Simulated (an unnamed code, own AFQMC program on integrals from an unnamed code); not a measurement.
# ZrB (quartet): quantum Monte Carlo beside coupled cluster, def2-TZVP, part 2 of 2

unnamed code, Gaussian basis, and an in-house AFQMC program on its integrals; all values are calculated; def2-TZVP, frozen cores.

### Step 12. Phaseless AFQMC, CISD trial on UHF

It reads the integrals that the CCSD(T) run on this determinant wrote.

On the command line:

```console
$ afqmc ham --method phaseless --trial cisd --walkers 2000 --populations 20 --least-time 60 --time-step 0.005 --steps-per-block 50 --equilibration-blocks 40 --max-blocks 4000 --target-error 0.00016 --factor-cut 1e-05 --start spin_pure --seed 9415 --release-times 0.24,0.6,1.2,2,3,4.2 --release-step 0.04 --release-every 3 --taylor-order 6
```

Output:

```text
orbitals 66  electrons 5 2  factors 506 of 562
reference energy -70.99217496 Eh
CCSD correlation -0.17020672 Eh in 19 cycles, weight of the determinant in the CISD state 0.8374
energy of the start -71.161617 Eh
 block  time / (1/Eh)  mean weight  energy / Eh
     1     0.250  1.0001  -71.161032
     2     0.500  1.0001  -71.162670
     3     0.750  0.9999  -71.164604
     4     1.000  0.9997  -71.166020
     5     1.250  1.0000  -71.168095
     6     1.500  1.0001  -71.169336
     7     1.750  1.0000  -71.170746
     8     2.000  0.9999  -71.171592
     9     2.250  1.0000  -71.172542
    10     2.500  1.0000  -71.173005
    11     2.750  1.0000  -71.174815
    21     5.250  0.9997  -71.175340
    31     7.750  0.9996  -71.173947
    41    10.250  0.9998  -71.177386
    51    12.750  1.0004  -71.174737
    61    15.250  1.0001  -71.174153
    71    17.750  0.9994  -71.176376
    81    20.250  1.0000  -71.175529
    91    22.750  0.9998  -71.172259
   101    25.250  1.0000  -71.175075
   111    27.750  1.0001  -71.176396
   121    30.250  1.0002  -71.173436
   131    32.750  0.9999  -71.173976
   141    35.250  1.0000  -71.173565
   151    37.750  0.9998  -71.174496
   161    40.250  1.0002  -71.173636
   171    42.750  1.0001  -71.174178
   181    45.250  1.0002  -71.174035
   191    47.750  1.0001  -71.171884
   201    50.250  1.0002  -71.176479
   211    52.750  0.9997  -71.174108
   221    55.250  0.9997  -71.172299
   231    57.750  1.0006  -71.173853
   241    60.250  1.0004  -71.174166
   251    62.750  1.0004  -71.177054
   261    65.250  1.0005  -71.175622
   271    67.750  1.0003  -71.175225
   281    70.250  0.9997  -71.174673
   291    72.750  0.9996  -71.174177
   301    75.250  1.0004  -71.172603
   311    77.750  0.9991  -71.174511
   321    80.250  1.0002  -71.175092
   331    82.750  0.9999  -71.175732
   341    85.250  0.9996  -71.174440
   351    87.750  0.9997  -71.172130
   361    90.250  0.9996  -71.172743
   371    92.750  0.9990  -71.173731
   381    95.250  0.9997  -71.173173
   391    97.750  0.9999  -71.175215
   401   100.250  1.0006  -71.172357
error from the spread of 20 populations
released: time / (1/Eh)  energy / Eh  error  mean overlap
  0.24  -71.174849  0.000137  1.0000
  0.60  -71.177288  0.001425  0.9986
  1.20  -71.177060  0.000257  0.9942
  2.00  -71.178334  0.000410  0.9949
  3.00  -71.177806  0.000688  0.9932
  4.20  -71.178795  0.000431  0.9880
energy -71.174033 +/- 0.000180 Eh
```

Energy -1936.7441 ± 0.0049 eV. Caveats: constraint bias not in the error.

### Step 13. Phaseless AFQMC, single-determinant trial on UHF

It reads the integrals that the CCSD(T) run on this determinant wrote.

On the command line:

```console
$ afqmc ham --method phaseless --trial hf --walkers 2000 --populations 20 --least-time 40 --time-step 0.005 --steps-per-block 20 --equilibration-blocks 160 --max-blocks 4000 --target-error 0.0008 --factor-cut 1e-05 --start spin_pure --seed 3566 --taylor-order 6
```

Output:

```text
orbitals 66  electrons 5 2  factors 506 of 562
reference energy -70.99217496 Eh
CCSD correlation -0.17020672 Eh in 19 cycles, weight of the determinant in the CISD state 0.8374
energy of the start -70.992347 Eh
 block  time / (1/Eh)  mean weight  energy / Eh
     1     0.100  1.0007  -71.017531
     2     0.200  1.0005  -71.038658
     3     0.300  1.0006  -71.056155
     4     0.400  1.0011  -71.070682
     5     0.500  1.0010  -71.082076
     6     0.600  1.0006  -71.092508
     7     0.700  1.0001  -71.100489
     8     0.800  1.0005  -71.107844
     9     0.900  1.0004  -71.113043
    10     1.000  1.0000  -71.117192
    16     1.600  1.0000  -71.146647
    31     3.100  1.0000  -71.162405
    46     4.600  0.9998  -71.166803
    61     6.100  0.9998  -71.166570
    76     7.600  1.0001  -71.169155
    91     9.100  0.9999  -71.167105
   106    10.600  0.9999  -71.166750
   121    12.100  0.9997  -71.162479
   136    13.600  0.9998  -71.162762
   151    15.100  0.9999  -71.161603
   166    16.600  0.9998  -71.157095
   181    18.100  1.0000  -71.164196
   196    19.600  1.0005  -71.162522
   211    21.100  1.0001  -71.168676
   226    22.600  0.9999  -71.163315
   241    24.100  1.0000  -71.166305
   256    25.600  1.0002  -71.160981
   271    27.100  1.0004  -71.165483
   286    28.600  0.9997  -71.169185
   301    30.100  1.0001  -71.162165
   316    31.600  1.0005  -71.161544
   331    33.100  1.0000  -71.157650
   346    34.600  0.9998  -71.154145
   361    36.100  1.0007  -71.160955
   376    37.600  1.0001  -71.166477
   391    39.100  0.9999  -71.155883
   406    40.600  0.9992  -71.152201
   421    42.100  1.0002  -71.159801
   436    43.600  1.0001  -71.164590
   451    45.100  0.9997  -71.155636
   466    46.600  1.0002  -71.168016
   481    48.100  1.0003  -71.159288
   496    49.600  1.0003  -71.163265
   511    51.100  1.0006  -71.167015
   526    52.600  0.9991  -71.152799
   541    54.100  1.0002  -71.171286
   556    55.600  0.9993  -71.163640
   571    57.100  1.0001  -71.156485
   586    58.600  1.0001  -71.157253
   601    60.100  0.9996  -71.156692
   616    61.600  1.0004  -71.157994
error from the spread of 20 populations
energy -71.161868 +/- 0.000790 Eh
```

Energy -1936.4131 ± 0.0215 eV. Caveats: constraint bias not in the error.

### Step 14. All levels side by side

On the UHF determinant, counted from CCSDT(Q) (a yardstick, not exact):

```csv
level,energy (eV),from CCSDT(Q) (kcal/mol),statistical error (kcal/mol)
HF,-1931.7955,+117.42,
MP2,-1936.0516,+19.27,
CCSD,-1936.4271,+10.61,
CCSD(T),-1936.7880,+2.29,
CCSDT(Q),-1936.8871,0.00,
"Phaseless AFQMC, CISD trial, step 0.005, 2000 walkers",-1936.7441,+3.30,0.11
"Phaseless AFQMC, single-determinant trial, step 0.005, 2000 walkers",-1936.4131,+10.93,0.50
```

The functionals' totals stand on their own zeros and serve differences with other points: PBE -1949.225 eV; r2SCAN -1950.049 eV; PBE0 -1948.538 eV; B3LYP -1950.344 eV; wB97M-V -1946.966 eV; B2PLYP -1944.517 eV.

### Step 15. Summary of results

What follows sums up all 2 parts.

| quantity | value |
| --- | --- |
| CCSD(T) on UHF from CCSDT(Q) | +2.29 kcal/mol |
| Phaseless AFQMC, CISD trial on UHF from CCSDT(Q) | +3.30 ± 0.11 kcal/mol |
| Phaseless AFQMC, single-determinant trial on UHF from CCSDT(Q) | +10.93 ± 0.50 kcal/mol |

On UHF the phaseless walk with the CISD trial lies +3.30 kcal/mol from CCSDT(Q), 29 times its error bar. A single-determinant trial moves the result by +7.63 kcal/mol. Error bars are statistical and leave out the constraint, the time step and what remains of the start. Zr carries a core potential, and spin-orbit coupling is left out.
